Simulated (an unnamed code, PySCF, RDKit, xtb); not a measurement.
# Solving C2H8AlB, step by step, part 2 of 2

Task: start from the formula C2H8AlB, draw up candidate structures, narrow them down in stages, and characterise the one that lies lowest at 298.15 K.

xtb, the unnamed code and PySCF; isolated molecules. Earlier steps stand in the parts before.

### 11 c602b at CCSD(T)/def2-SVP

The input, input.yaml:

```yaml
crystal:
  periodic: [false, false, false]
  atoms:
    - symbol: C
      position_ang: [-0.030911, 3.126377, -0.122359]
    - symbol: C
      position_ang: [-0.575387, -0.102000, 1.012082]
    - symbol: Al
      position_ang: [-1.190237, 1.744087, 0.749948]
    - symbol: B
      position_ang: [-0.385368, 3.056150, -1.599405]
    - symbol: H
      position_ang: [0.186907, 2.298731, -2.335176]
    - symbol: H
      position_ang: [-1.304052, 3.688029, -2.045048]
    - symbol: H
      position_ang: [-0.327824, 4.045839, 0.398096]
    - symbol: H
      position_ang: [0.985357, 2.808323, 0.142339]
    - symbol: H
      position_ang: [-2.603628, 2.215864, 1.313033]
    - symbol: H
      position_ang: [-1.306121, -0.816180, 0.607661]
    - symbol: H
      position_ang: [-0.482116, -0.335775, 2.081966]
    - symbol: H
      position_ang: [0.391390, -0.312163, 0.541248]
basis:
  gaussian:
    orbitals: def2-SVP
correlation:
  method: ccsd_t
  frozen_orbitals: {Al: 5, H: 0, C: 1, B: 1}
```

Run with:

```bash
$ dft run input.yaml --threads 1 --pin off --max-ram 2610MiB --events-out events.jsonl --progress --plain --runs-dir runs
```

Standard output, cut to the lines that bear on the results:

```text
Warning: RAYON_NUM_THREADS=1 ignored (pool sized by the plan → 1); use --threads N
Functional definition: HF
  name "HF"
[...]
1012 factors; integrals over basis functions are off by at most 1.1e-3 eV
[...]
mean field -9437.84326770 eV, -346.8343428881 hartree, gradient 2.5e-6 eV, S^2 0.000000; 0 other end points of the search recorded, 0 dependent functions left out
8 core orbitals not correlated: weight in the atoms' cores, before any rotation towards them, 1.000 or more for the frozen orbitals, at most 0.000 for the correlated occupied ones
reference -9437.84326770 eV, -346.8343428881 hartree; 11, 11 occupied and 81, 81 virtual orbitals, 1012 factors
second order -12.03438366 eV of doubles, -0.00000000 eV of singles
cycle   1  -13.15138250 eV  change    -1.1e0 eV  update   8.0e-2
[...]
cycle   9  -13.60625306 eV  change    6.1e-6 eV  update   2.6e-5
perturbative correction -0.38608489 eV, -0.0141883582 hartree
Total energy: -9451.83560566 eV, -347.3485518237 hartree
```

Wall time 9.9 s (1 thread of Intel Xeon 6975P-C (Granite Rapids), shared host).

### 12 The ranking

Energies in kcal/mol from c602b; G adds the thermal terms to the CCSD(T)/def2-SVP + MP2/def2-TZVPP - MP2/def2-SVP energy.

```csv
label,SMILES,spin,B3LYP/6-31G*,HF/def2-SVP,MP2/def2-SVP,CCSD(T)/def2-SVP + MP2/def2-TZVPP - MP2/def2-SVP,G,share at equilibrium,T1
c602b,B[CH2][AlH][CH3],singlet,0.0,0.0,0.0,0.0,0.0,54.0 %,0.011
c972a,CB[CH2][AlH2],singlet,-0.8,-2.6,-1.9,-0.1,0.1,46.0 %,0.011
c567b,[H]1[AlH2]2[CH2]3[CH2][BH]132 ‡,singlet,9.9,16.5,3.7,6.7,10.3,< 0.1 %,0.010
```

‡ marks the bonded skeleton alone, with all bonds drawn single: no Lewis structure was assigned that passes a check against the bond lengths.

Lowest found: c602b, `B[CH2][AlH][CH3]`, a singlet of point group C1. Bond lengths: C1–Al3 2.004 Å, C2–Al3 1.963 Å, C1–B4 1.521 Å, B4–H5 1.201 Å, B4–H6 1.201 Å, C1–H7 1.097 Å, C1–H8 1.097 Å, Al3–H9 1.593 Å, C2–H10 1.099 Å, C2–H11 1.099 Å, C2–H12 1.096 Å. Some angles: C1–Al3–C2 121.7°, Al3–C1–B4 104.8°, C1–Al3–H9 117.6°, C2–Al3–H9 120.6°, Al3–C1–H7 102.4°, Al3–C1–H8 103.3°, B4–C1–H7 115.9°, B4–C1–H8 115.9°, Al3–C2–H10 110.7°, Al3–C2–H11 110.9°.

```xyz
12

C    -0.0309    3.1264   -0.1224
C    -0.5754   -0.1020    1.0121
Al   -1.1902    1.7441    0.7499
B    -0.3854    3.0562   -1.5994
H     0.1869    2.2987   -2.3352
H    -1.3041    3.6880   -2.0450
H    -0.3278    4.0458    0.3981
H     0.9854    2.8083    0.1423
H    -2.6036    2.2159    1.3130
H    -1.3061   -0.8162    0.6077
H    -0.4821   -0.3358    2.0820
H     0.3914   -0.3122    0.5412
```

### 13 Density, orbitals and dipole (PBE0/def2-TZVPD)

The input, input.yaml:

```yaml
crystal:
  periodic: [false, false, false]
  atoms:
    - {symbol: C, position_ang: [-0.030911, 3.126377, -0.122359]}
    - {symbol: C, position_ang: [-0.575387, -0.102000, 1.012082]}
    - {symbol: Al, position_ang: [-1.190237, 1.744087, 0.749948]}
    - {symbol: B, position_ang: [-0.385368, 3.056150, -1.599405]}
    - {symbol: H, position_ang: [0.186907, 2.298731, -2.335176]}
    - {symbol: H, position_ang: [-1.304052, 3.688029, -2.045048]}
    - {symbol: H, position_ang: [-0.327824, 4.045839, 0.398096]}
    - {symbol: H, position_ang: [0.985357, 2.808323, 0.142339]}
    - {symbol: H, position_ang: [-2.603628, 2.215864, 1.313033]}
    - {symbol: H, position_ang: [-1.306121, -0.816180, 0.607661]}
    - {symbol: H, position_ang: [-0.482116, -0.335775, 2.081966]}
    - {symbol: H, position_ang: [0.391390, -0.312163, 0.541248]}
basis:
  gaussian: {orbitals: def2-TZVPD}
hamiltonian: {xc: {name: PBE0}}
output: {forces: true, orbitals: {seedname: orbitals}}
```

Run with:

```bash
$ dft run input.yaml --threads 1 --pin off --max-ram 2610MiB --events-out events.jsonl --progress --plain --runs-dir runs
```

Standard output, cut to the lines that bear on the results:

```text
Warning: RAYON_NUM_THREADS=1 ignored (pool sized by the plan → 1); use --threads N
Functional definition: PBE0
  name "PBE0"
[...]
1215 factors; their error is unknown
[...]
mean field -9471.74653414 eV, -348.0802649491 hartree, gradient 2.9e-5 eV, S^2 0.000000; 0 other end points of the search recorded, 0 dependent functions left out
[...]
reference -9471.74658052 eV, -348.0802666536 hartree; 19, 19 occupied and 207, 207 virtual orbitals, 1215 factors
[...]
Atom 7 at     0.985357     2.808323     0.142339 Å, force    -0.104621    -0.029575     0.001342 eV/Å
Atom 8 at    -2.603628     2.215864     1.313033 Å, force     0.053175    -0.015682    -0.023784 eV/Å
Atom 9 at    -1.306121    -0.816180     0.607661 Å, force     0.056482     0.090767     0.036700 eV/Å
Atom 10 at    -0.482116    -0.335775     2.081966 Å, force    -0.022282     0.048536    -0.102128 eV/Å
Atom 11 at     0.391390    -0.312163     0.541248 Å, force    -0.092739     0.042513     0.035195 eV/Å
Dipole moment:     0.111686    -0.131130     0.275931 e Å
```

Wall time 15 s (1 thread of Intel Xeon 6975P-C (Granite Rapids), shared host); peak memory 0.55 GiB.

### 14 Frequencies after a tight-binding relaxation (GFN2-xTB)

The input, start.xyz:

```xyz
12
c602b
C     -0.030911     3.126377    -0.122359
C     -0.575387    -0.102000     1.012082
Al    -1.190237     1.744087     0.749948
B     -0.385368     3.056150    -1.599405
H      0.186907     2.298731    -2.335176
H     -1.304052     3.688029    -2.045048
H     -0.327824     4.045839     0.398096
H      0.985357     2.808323     0.142339
H     -2.603628     2.215864     1.313033
H     -1.306121    -0.816180     0.607661
H     -0.482116    -0.335775     2.081966
H      0.391390    -0.312163     0.541248
```

Run with:

```bash
$ xtb start.xyz --gfn 2 --ohess tight
```

Standard output, cut to the lines that bear on the results:

```text
[...]
         ::                     SUMMARY                     ::
         :::::::::::::::::::::::::::::::::::::::::::::::::::::
         :: total energy             -10.622415088278 Eh    ::
         :: gradient norm              0.000759610858 Eh/a0 ::
         :: HOMO-LUMO gap              4.035386471404 eV    ::
         ::.................................................::
         :: SCC energy               -10.766961602943 Eh    ::
         :: -> isotropic ES            0.047692147086 Eh    ::
         :: -> anisotropic ES          0.006494121299 Eh    ::
         :: -> anisotropic XC         -0.002101022988 Eh    ::
         :: -> dispersion             -0.005368043428 Eh    ::
         :: repulsion energy           0.144546514665 Eh    ::
         :: add. restraining           0.000000000000 Eh    ::
         :: total charge               0.000000000000 e     ::
         :::::::::::::::::::::::::::::::::::::::::::::::::::::
[...]
          | TOTAL ENERGY              -10.622415088278 Eh   |
          | TOTAL ENTHALPY            -10.529450488700 Eh   |
          | TOTAL FREE ENERGY         -10.568700709605 Eh   |
          | GRADIENT NORM               0.000759697355 Eh/α |
[...]
```

### 15 Electronic excitations (TD-B3LYP/def2-SVPD)

An in-house driver calls PySCF's response routines at TD-B3LYP/def2-SVPD; it has no typed input.

Standard output:

```text
coarse grid: 9848 points
cycle   1  E = -348.0389188930  dE = -1.005e-01  |g| = 5.430e-01  |ddm| = 3.972e+00
cycle   2  E = -347.9924347497  dE =  4.648e-02  |g| = 6.687e-01  |ddm| = 1.378e+00
cycle   3  E = -348.1214694808  dE = -1.290e-01  |g| = 4.059e-02  |ddm| = 7.709e-01
cycle   4  E = -348.1219668928  dE = -4.974e-04  |g| = 1.916e-02  |ddm| = 9.967e-02
cycle   5  E = -348.1220798579  dE = -1.130e-04  |g| = 4.794e-03  |ddm| = 3.204e-02
cycle   6  E = -348.1220864311  dE = -6.573e-06  |g| = 1.330e-03  |ddm| = 7.344e-03
final grid: 88496 points
cycle   7  E = -348.1774608183  dE = -1.967e-05  |g| = 5.114e-03  |ddm| = 5.516e-02
cycle   8  E = -348.1774552297  dE =  5.589e-06  |g| = 6.828e-03  |ddm| = 1.291e-02
cycle   9  E = -348.1774679787  dE = -1.275e-05  |g| = 1.294e-04  |ddm| = 7.220e-03
cycle  10  E = -348.1774679830  dE = -4.334e-09  |g| = 6.439e-05  |ddm| = 3.460e-04
cycle  11  E = -348.1774679842  dE = -1.160e-09  |g| = 2.154e-05  |ddm| = 1.121e-04
cycle  12  E = -348.1774679843  dE = -1.203e-10  |g| = 7.174e-06  |ddm| = 3.147e-05
converged SCF energy = -348.1774679843

Static polarisability (au): isotropic 69.310, principal 60.326 67.401 80.203

Singlet excitations
state   eV       nm        f      main configurations
  1   4.9254    251.7   0.01751   H->L 0.91
  2   5.0396    246.0   0.00440   H-1->L 0.92
  3   5.5240    224.4   0.00005   H-2->L 0.96
  4   6.3402    195.6   0.00666   H-3->L 0.78, H->L+1 0.16
  5   6.6702    185.9   0.01373   H->L+1 0.76, H-3->L 0.13
  6   6.7682    183.2   0.03796   H-1->L+1 0.88
  7   6.9852    177.5   0.20106   H->L+2 0.93
  8   7.1890    172.5   0.00115   H-2->L+1 0.65, H-1->L+2 0.16, H-2->L+2 0.14

Triplet excitations (Tamm-Dancoff, eV): 4.3003 4.7375 5.1114
```

The roots found:

| excited state | energy (eV) | strength |
| --- | --- | --- |
| 1 | 4.925 | 0.0175 |
| 2 | 5.040 | 0.0044 |
| 3 | 5.524 | 0.0001 |
| 4 | 6.340 | 0.0067 |
| 5 | 6.670 | 0.0137 |
| 6 | 6.768 | 0.0380 |
| 7 | 6.985 | 0.2011 |
| 8 | 7.189 | 0.0011 |

### 16 NMR shieldings (GIAO PBE0/pcSseg-1)

An in-house driver calls PySCF's response routines at GIAO PBE0/pcSseg-1; it has no typed input.

Standard output:

```text
coarse grid: 9848 points
cycle   1  E = -347.9242750831  dE = -7.810e-02  |g| = 4.926e-01  |ddm| = 2.849e+00
cycle   2  E = -347.9055347801  dE =  1.874e-02  |g| = 5.576e-01  |ddm| = 8.378e-01
cycle   3  E = -347.9904696683  dE = -8.493e-02  |g| = 3.131e-02  |ddm| = 4.781e-01
cycle   4  E = -347.9907325355  dE = -2.629e-04  |g| = 1.631e-02  |ddm| = 5.407e-02
cycle   5  E = -347.9908095855  dE = -7.705e-05  |g| = 3.149e-03  |ddm| = 1.676e-02
cycle   6  E = -347.9908122221  dE = -2.637e-06  |g| = 1.099e-03  |ddm| = 3.805e-03
final grid: 88496 points
cycle   7  E = -348.0122108744  dE = -1.507e-05  |g| = 6.815e-03  |ddm| = 1.499e-02
cycle   8  E = -348.0122055396  dE =  5.335e-06  |g| = 8.200e-03  |ddm| = 1.171e-02
cycle   9  E = -348.0122232124  dE = -1.767e-05  |g| = 3.366e-04  |ddm| = 6.312e-03
cycle  10  E = -348.0122232405  dE = -2.813e-08  |g| = 8.164e-05  |ddm| = 3.662e-04
cycle  11  E = -348.0122232424  dE = -1.834e-09  |g| = 2.976e-05  |ddm| = 9.706e-05
cycle  12  E = -348.0122232426  dE = -2.226e-10  |g| = 7.850e-06  |ddm| = 3.195e-05
converged SCF energy = -348.0122232426

GIAO shielding tensors (ppm)
atom      isotropic    diamagn.    paramagn.     s11        s22        s33       span
  0 C      124.598     256.752    -132.153     25.139    147.992    200.664    175.524
  1 C      187.775     253.622     -65.846    173.475    193.501    196.349     22.875
  2 Al     254.569     797.153    -542.583    165.859    247.624    350.225    184.367
  3 B       27.854     193.381    -165.527    -52.683      0.774    135.471    188.154
  4 H       24.184      30.038      -5.853     17.678     26.519     28.355     10.677
  5 H       24.161      28.646      -4.485     18.012     26.655     27.817      9.805
  6 H       27.973      27.392       0.581     25.676     26.919     31.324      5.648
  7 H       28.047      33.170      -5.123     26.149     26.818     31.174      5.025
  8 H       25.769      28.554      -2.785     23.476     24.257     29.575      6.099
  9 H       31.576      31.466       0.110     27.948     28.215     38.567     10.620
 10 H       31.502      30.418       1.084     27.975     28.119     38.412     10.437
 11 H       31.100      33.161      -2.060     27.067     28.987     37.248     10.181
```

Isotropic shieldings, averaged over atoms that the bond graph makes equivalent (absolute, not shifts):

```
        atoms  shielding (ppm)
           C1            124.6
           C2            187.8
          Al3            254.6
           B4             27.9
       H5, H6            24.17
       H7, H8            28.01
           H9            25.77
H10, H11, H12            31.39
```

### 17 The cation at the same geometry (PBE0/def2-TZVPD)

The input, input.yaml:

```yaml
crystal:
  periodic: [false, false, false]
  atoms:
    - symbol: C
      position_ang: [-0.030911, 3.126377, -0.122359]
    - symbol: C
      position_ang: [-0.575387, -0.102000, 1.012082]
    - symbol: Al
      position_ang: [-1.190237, 1.744087, 0.749948]
    - symbol: B
      position_ang: [-0.385368, 3.056150, -1.599405]
    - symbol: H
      position_ang: [0.186907, 2.298731, -2.335176]
    - symbol: H
      position_ang: [-1.304052, 3.688029, -2.045048]
    - symbol: H
      position_ang: [-0.327824, 4.045839, 0.398096]
    - symbol: H
      position_ang: [0.985357, 2.808323, 0.142339]
    - symbol: H
      position_ang: [-2.603628, 2.215864, 1.313033]
    - symbol: H
      position_ang: [-1.306121, -0.816180, 0.607661]
    - symbol: H
      position_ang: [-0.482116, -0.335775, 2.081966]
    - symbol: H
      position_ang: [0.391390, -0.312163, 0.541248]
basis:
  gaussian: {orbitals: def2-TZVPD}
hamiltonian: {xc: pbe0}
magnetization: {spin_polarized: true, initial_magnetization: 1}
total_charge: 1
```

Run with:

```bash
$ dft run input.yaml --threads 1 --pin off --max-ram 2610MiB --events-out events.jsonl --progress --plain --runs-dir runs
```

Standard output, cut to the lines that bear on the results:

```text
Warning: RAYON_NUM_THREADS=1 ignored (pool sized by the plan → 1); use --threads N
[... 2 set-up lines as earlier in the session ...]
[...]
1215 factors; their error is unknown
[...]
mean field -9461.80567790 eV, -347.7149452205 hartree, gradient 2.2e-5 eV, S^2 0.761909; 5 other end points of the search recorded, 0 dependent functions left out
reference -9461.80571550 eV, -347.7149466022 hartree; 19, 18 occupied and 207, 208 virtual orbitals, 1215 factors
Total energy: -9461.80571550 eV, -347.7149466022 hartree
```

It took 43 s on 1 thread of Intel Xeon 6975P-C (Granite Rapids), shared host; peak memory 0.64 GiB.

Difference from the parent: 9.94 eV.

### 18 The anion at the same geometry (PBE0/def2-TZVPD)

The input, input.yaml:

```yaml
crystal:
  periodic: [false, false, false]
  atoms:
    - {symbol: C, position_ang: [-0.030911, 3.126377, -0.122359]}
    - {symbol: C, position_ang: [-0.575387, -0.102000, 1.012082]}
    - {symbol: Al, position_ang: [-1.190237, 1.744087, 0.749948]}
    - {symbol: B, position_ang: [-0.385368, 3.056150, -1.599405]}
    - {symbol: H, position_ang: [0.186907, 2.298731, -2.335176]}
    - {symbol: H, position_ang: [-1.304052, 3.688029, -2.045048]}
    - {symbol: H, position_ang: [-0.327824, 4.045839, 0.398096]}
    - {symbol: H, position_ang: [0.985357, 2.808323, 0.142339]}
    - {symbol: H, position_ang: [-2.603628, 2.215864, 1.313033]}
    - {symbol: H, position_ang: [-1.306121, -0.816180, 0.607661]}
    - {symbol: H, position_ang: [-0.482116, -0.335775, 2.081966]}
    - {symbol: H, position_ang: [0.391390, -0.312163, 0.541248]}
basis:
  gaussian:
    orbitals: def2-TZVPD
total_charge: -1
magnetization:
  spin_polarized: true
  initial_magnetization: 1
hamiltonian:
  xc: pbe0
scf:
  lower_state_search: off
```

Run with:

```bash
$ dft run input.yaml --threads 1 --pin off --max-ram 2610MiB --events-out events.jsonl --progress --plain --runs-dir runs
```

Standard output, cut to the lines that bear on the results:

```text
Warning: RAYON_NUM_THREADS=1 ignored (pool sized by the plan → 1); use --threads N
[... 2 set-up lines as earlier in the session ...]
[...]
1215 factors; their error is unknown
[...]
mean field -9471.96731535 eV, -348.0883785093 hartree, gradient 5.0e-6 eV, S^2 0.756278; 0 other end points of the search recorded, 0 dependent functions left out
reference -9471.96737563 eV, -348.0883807245 hartree; 20, 19 occupied and 206, 207 virtual orbitals, 1215 factors
Total energy: -9471.96737563 eV, -348.0883807245 hartree
Checks for a lower state left out: stability, starts, cluster_reference, orbital_swaps, neighbouring_geometries, increment
```

It took 15 s on 1 thread of Intel Xeon 6975P-C (Granite Rapids), shared host; peak memory 0.58 GiB.

Parent less the species with the added electron: 0.22 eV.

### 19 The triplet at the same geometry (PBE0/def2-TZVPD)

Edit input.yaml of step 18 so:

```diff
@@ -18,9 +18,6 @@
     orbitals: def2-TZVPD
-total_charge: -1
 magnetization:
   spin_polarized: true
-  initial_magnetization: 1
+  initial_magnetization: 2
 hamiltonian:
-  xc: pbe0
-scf:
-  lower_state_search: off
+  xc: {name: PBE0}
```

Run with:

```bash
$ dft run input.yaml --threads 1 --pin off --max-ram 2610MiB --events-out events.jsonl --progress --plain --runs-dir runs
```

Standard output, cut to the lines that bear on the results:

```text
Warning: RAYON_NUM_THREADS=1 ignored (pool sized by the plan → 1); use --threads N
[... 2 set-up lines as earlier in the session ...]
[...]
1215 factors; their error is unknown
[...]
mean field -9467.47459752 eV, -347.9232741739 hartree, gradient 2.8e-5 eV, S^2 2.005746; 4 other end points of the search recorded, 0 dependent functions left out
reference -9467.47464410 eV, -347.9232758857 hartree; 20, 18 occupied and 206, 208 virtual orbitals, 1215 factors
Total energy: -9467.47464410 eV, -347.9232758857 hartree
```

Run time: 31 s. Hardware: 1 thread of Intel Xeon 6975P-C (Granite Rapids), shared host; peak memory 0.63 GiB.

It lies 4.27 eV above the singlet.

### 20 Results

The summary covers parts 1 to 2.

| quantity | value |
| --- | --- |
| lowest structure found | B[CH2][AlH][CH3], singlet, C1 |
| next finalist | CB[CH2][AlH2], singlet, 0.1 kcal/mol higher in G |
| share at equilibrium, among the finalists | 54.0 % |
| funnel | 43 starts, 28 minima at GFN2-xTB, 18 screening runs, 6 relaxed, 3 ranked |
| harmonic wavenumbers, lowest and highest (B3LYP/6-31G*) | 36 and 3119 cm⁻¹ |
| rotational constants, same geometry | 0.3736, 0.09953, 0.09171 cm⁻¹ |
| dipole moment (PBE0/def2-TZVPD) | 1.56 D |
| HOMO energy (PBE0/def2-TZVPD) | -8.03 eV |
| LUMO energy (PBE0/def2-TZVPD) | -1.71 eV |
| HOMO–LUMO gap (PBE0/def2-TZVPD) | 6.32 eV |
| lowest excitation (TD-B3LYP/def2-SVPD) | 4.93 eV (f = 0.018) |
| strongest of the states computed, same level | 6.99 eV (f = 0.201) |
| lowest triplet excitation, same level, Tamm-Dancoff | 4.30 eV |
| vertical ionisation energy | 9.94 eV |
| vertical electron affinity | 0.22 eV |
| vertical triplet less singlet | +4.27 eV |

The search ends on `B[CH2][AlH][CH3]`. Its margin of 0.1 kcal/mol is inside the likely error of CCSD(T)/def2-SVP + MP2/def2-TZVPP - MP2/def2-SVP with harmonic terms (about 1.5 kcal/mol), so the order of the first two is not settled. The thermal terms turn the order: in electronic energy alone `CB[CH2][AlH2]` is lowest. With modes this soft, harmonic terms can't settle so small a difference. B3LYP/6-31G*, HF/def2-SVP and MP2/def2-SVP favour the singlet CB[CH2][AlH2]. 9 minima inside the window were never screened. Lowest found is not proven lowest: the search is finite, and each finalist counts with one conformer. Patterns outside the rules of the enumeration were met only by chance.
